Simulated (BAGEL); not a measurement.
# CH7NOSi (SMILES OCN[SiH3]): B3LYP/6-31G(d) (density fitting with cc-pvqz-jkfit, spherical functions)

Aim: the energy change on altering one bond length of CH7NOSi at B3LYP/6-31G* (density fitting with cc-pvqz-jkfit, spherical functions), from 2 runs. 

Program for the calculation: BAGEL 1.2.2.

## 1. The structure to begin with

CH7NOSi has 11 atoms, charge 0, and is taken as a singlet. SMILES: `OCN[SiH3]`. Geometry: relaxed at PBE0-D4/def2-TZVP. This is one conformer, not always the lowest.

Bond lengths: O1–C2 1.405 Å, C2–N3 1.432 Å, N3–Si4 1.720 Å, O1–H5 0.962 Å, C2–H6 1.095 Å, C2–H7 1.100 Å, N3–H8 1.009 Å, Si4–H9 1.487 Å, Si4–H10 1.492 Å, Si4–H11 1.485 Å. Some angles: O1–C2–N3 112.6°, C2–N3–Si4 124.6°, O1–C2–H6 104.7°, O1–C2–H7 111.2°, N3–C2–H6 112.6°, N3–C2–H7 107.8°, C2–O1–H5 107.2°, C2–N3–H8 113.6°, Si4–N3–H8 119.4°, N3–Si4–H9 108.0°.

## 2. A single-point energy at B3LYP/6-31G(d) (density fitting with cc-pvqz-jkfit, spherical functions)

The input, dft.json:

```json
{ "bagel" : [

{
  "title" : "molecule",
  "basis" : "6-31gs.json",
  "df_basis" : "cc-pvqz-jkfit",
  "angstrom" : true,
  "geometry" : [
    { "atom" : "O", "xyz" : [   -1.208000,    1.808500,   -0.668400 ] },
    { "atom" : "C", "xyz" : [   -0.009800,    1.197800,   -0.260600 ] },
    { "atom" : "N", "xyz" : [    0.021500,   -0.204300,   -0.552200 ] },
    { "atom" : "Si", "xyz" : [    0.472500,   -1.425900,    0.571200 ] },
    { "atom" : "H", "xyz" : [   -1.930700,    1.291100,   -0.299300 ] },
    { "atom" : "H", "xyz" : [    0.776900,    1.753100,   -0.781300 ] },
    { "atom" : "H", "xyz" : [    0.150800,    1.320600,    0.820400 ] },
    { "atom" : "H", "xyz" : [    0.033200,   -0.410500,   -1.539700 ] },
    { "atom" : "H", "xyz" : [   -0.212700,   -1.140500,    1.860100 ] },
    { "atom" : "H", "xyz" : [    1.934400,   -1.515500,    0.858100 ] },
    { "atom" : "H", "xyz" : [    0.037100,   -2.731600,    0.012700 ] }
  ]
},
{ "title" : "ks", "xc_func" : "b3lyp", "charge" : 0 },
{ "title" : "print", "file" : "orbitals.molden", "orbitals" : true }

]}
```

The basis set 6-31G* is read from a file made from the Basis Set Exchange's data (not shown).

The run is started by

```
$ BAGEL_NUM_THREADS=1 BAGEL dft.json > dft.out
```

The log of the run:

```text
* using 1 threads per process

  ===============================================================
  ===============================================================

  *** Geometry ***

  { "atom" : "O", "xyz" : [     -2.282789,      3.417570,     -1.263093 ] },
  { "atom" : "C", "xyz" : [     -0.018519,      2.263514,     -0.492463 ] },
  { "atom" : "N", "xyz" : [      0.040629,     -0.386071,     -1.043507 ] },
  { "atom" : "Si", "xyz" : [      0.892896,     -2.694560,      1.079412 ] },
  { "atom" : "H", "xyz" : [     -3.648494,      2.439825,     -0.565595 ] },
  { "atom" : "H", "xyz" : [      1.468128,      3.312879,     -1.476443 ] },
  { "atom" : "H", "xyz" : [      0.284971,      2.495572,      1.550331 ] },
  { "atom" : "H", "xyz" : [      0.062739,     -0.775733,     -2.909611 ] },
  { "atom" : "H", "xyz" : [     -0.401945,     -2.155233,      3.515080 ] },
  { "atom" : "H", "xyz" : [      3.655486,     -2.863880,      1.621574 ] },
  { "atom" : "H", "xyz" : [      0.070109,     -5.161976,      0.024000 ] },

  Number of auxiliary basis functions:      823

  Since a DF basis is specified, we compute 2- and 3-index integrals:
    o Being stored without compression. Storage requirement is 0.036 GB

  Number of basis functions:       74
  Number of electrons      :       42

    * METHOD: MOLECULE                             0.54

  *** Kohn-Sham DFT ***

    * Removing 20717 points whose weight is below 1.00e-10
    * Grid points: 143249

  === Nuclear Repulsion ===
   173.7281603865

       - DIIS with orbital gradients will be used.

  === KS iteration (b3lyp / 6-31gs.json) ===
      0       -428.34402966          0.14570494           0.42
      1       -381.30630740          0.10832568           0.37
      2       -290.12147895          0.25627910           0.37
      3       -432.55606571          0.15533192           0.37
      4       -360.37202551          0.21178933           0.41
      5       -437.29338485          0.15232599           0.36
      6       -419.32669131          0.19654744           0.37
      7       -380.38468389          0.15176636           0.38
      8       -446.64914294          0.10465878           0.37
      9       -452.30353142          0.11342674           0.37
     10       -454.96305214          0.09601495           0.37
     11       -455.40694507          0.07602591           0.37
     12       -461.39638970          0.02939152           0.37
     13       -461.48636935          0.02815517           0.36
     14       -461.76724590          0.00477851           0.37
     15       -461.77602798          0.00105473           0.36
     16       -461.77628915          0.00070027           0.36
     17       -461.77647099          0.00007884           0.36
     18       -461.77647397          0.00002379           0.36
     19       -461.77647422          0.00000751           0.37
     20       -461.77647424          0.00000259           0.37
     21       -461.77647425          0.00000083           0.37
     22       -461.77647425          0.00000018           0.37
     23       -461.77647425          0.00000019           0.36
     24       -461.77647425          0.00000001           0.37
     25       -461.77647425          0.00000000           0.36
    * SCF iteration converged.

    * Permanent dipole moment:
           (   -0.044704,     0.347565,     0.007574) a.u.

    * METHOD: KS                                  10.25

    * METHOD: PRINT                                0.01

  ===============================================================
```

It took 11 s on 1 thread of Intel Xeon 6975P-C (Granite Rapids), shared host; peak memory 0.52 GiB.

## 3. The distorted shape, same level

The input, job.json:

```json
{ "bagel": [

{
  "title": "molecule",
  "basis": "6-31gs.json",
  "df_basis": "cc-pvqz-jkfit",
  "angstrom": "true",
  "geometry": [
    { "atom": "O", "xyz": [   -1.213850,    1.911600,   -0.174650 ] },
    { "atom": "C", "xyz": [   -0.015650,    1.300900,    0.233150 ] },
    { "atom": "N", "xyz": [    0.015650,   -0.101200,   -0.058450 ] },
    { "atom": "Si", "xyz": [    0.466650,   -1.322800,    1.064950 ] },
    { "atom": "H", "xyz": [   -1.936550,    1.394200,    0.194450 ] },
    { "atom": "H", "xyz": [    0.771050,    1.856200,   -0.287550 ] },
    { "atom": "H", "xyz": [    0.144950,    1.423700,    1.314150 ] },
    { "atom": "H", "xyz": [    0.033200,   -0.410500,   -1.539700 ] },
    { "atom": "H", "xyz": [   -0.218550,   -1.037400,    2.353850 ] },
    { "atom": "H", "xyz": [    1.928550,   -1.412400,    1.351850 ] },
    { "atom": "H", "xyz": [    0.031250,   -2.628500,    0.506450 ] }
  ]
},
{
  "title": "ks",
  "xc_func": "b3lyp"
},
{
  "title": "print",
  "file": "orbitals.molden",
  "orbitals": "true"
}

]}
```

The basis set 6-31G* is read from a file made from the Basis Set Exchange's data (not shown).

The run is started by

```
$ BAGEL_NUM_THREADS=1 BAGEL job.json > job.out
```

The log of the run:

```text
* using 1 threads per process

  ===============================================================
  ===============================================================

  *** Geometry ***

  { "atom" : "O", "xyz" : [     -2.293844,      3.612400,     -0.330041 ] },
  { "atom" : "C", "xyz" : [     -0.029574,      2.458345,      0.440590 ] },
  { "atom" : "N", "xyz" : [      0.029574,     -0.191240,     -0.110454 ] },
  { "atom" : "Si", "xyz" : [      0.881841,     -2.499730,      2.012464 ] },
  { "atom" : "H", "xyz" : [     -3.659549,      2.634656,      0.367457 ] },
  { "atom" : "H", "xyz" : [      1.457073,      3.507710,     -0.543391 ] },
  { "atom" : "H", "xyz" : [      0.273916,      2.690403,      2.483384 ] },
  { "atom" : "H", "xyz" : [      0.062739,     -0.775733,     -2.909611 ] },
  { "atom" : "H", "xyz" : [     -0.413000,     -1.960402,      4.448132 ] },
  { "atom" : "H", "xyz" : [      3.644431,     -2.669049,      2.554626 ] },
  { "atom" : "H", "xyz" : [      0.059054,     -4.967145,      0.957052 ] },

  Number of auxiliary basis functions:      823

  Since a DF basis is specified, we compute 2- and 3-index integrals:
    o Being stored without compression. Storage requirement is 0.036 GB

  Number of basis functions:       74
  Number of electrons      :       42

    * METHOD: MOLECULE                             0.53

  *** Kohn-Sham DFT ***

    * Removing 20135 points whose weight is below 1.00e-10
    * Grid points: 143831

  === Nuclear Repulsion ===
   171.5291657910

       - DIIS with orbital gradients will be used.

  === KS iteration (b3lyp / 6-31gs.json) ===
      0       -427.83229233          0.14242282           0.43
      1       -384.66100028          0.12561658           0.37
      2       -280.40985107          0.24871842           0.37
      3       -434.29514858          0.14718752           0.37
      4       -442.45621316          0.12866515           0.41
      5       -441.84954310          0.13339629           0.37
      6       -441.43476626          0.13467800           0.37
      7       -379.58364467          0.15188093           0.38
      8       -449.03912393          0.09545326           0.37
      9       -454.79923078          0.09052067           0.37
     10       -459.50525059          0.05440058           0.37
     11       -457.32377109          0.08941901           0.37
     12       -460.89197971          0.04022513           0.37
     13       -461.57293109          0.01723157           0.37
     14       -461.68737311          0.00429454           0.38
     15       -461.69264914          0.00303062           0.37
     16       -461.69542240          0.00128343           0.37
     17       -461.69621555          0.00018169           0.37
     18       -461.69622771          0.00006897           0.37
     19       -461.69622922          0.00003073           0.38
     20       -461.69622961          0.00000916           0.37
     21       -461.69622964          0.00000158           0.37
     22       -461.69622964          0.00000164           0.37
     23       -461.69622964          0.00000043           0.37
     24       -461.69622964          0.00000006           0.38
     25       -461.69622964          0.00000001           0.37
     26       -461.69622964          0.00000001           0.37
    * SCF iteration converged.

    * Permanent dipole moment:
           (   -0.047275,     0.291747,    -0.034759) a.u.

    * METHOD: KS                                  10.73

    * METHOD: PRINT                                0.01

  ===============================================================
```

Run time: 12 s. Hardware: 1 thread of Intel Xeon 6975P-C (Granite Rapids), shared host; peak memory 0.52 GiB.

## 4. Summary of results

At B3LYP/6-31G* (density fitting with cc-pvqz-jkfit, spherical functions):

| quantity | value |
| --- | --- |
| first shape: total energy | -461.77647 Eh |
| first shape: dipole moment | 0.89 D |
| first shape: HOMO energy | -6.70 eV |
| first shape: LUMO energy | 0.70 eV |
| first shape: HOMO–LUMO gap | 7.40 eV |
| distorted shape: total energy | -461.69623 Eh |
| distorted shape: dipole moment | 0.76 D |
| distorted shape: HOMO energy | -6.60 eV |
| distorted shape: LUMO energy | -1.43 eV |
| distorted shape: HOMO–LUMO gap | 5.17 eV |
| energy change with the N3–H8 bond stretched from 1.009 to 1.513 Å | 2.184 eV |

**Reading.** With the N3–H8 bond stretched from 1.009 to 1.513 Å the energy rises by 2.18 eV (211 kJ/mol). The first shape isn't relaxed at this level, so the change isn't measured from a minimum.
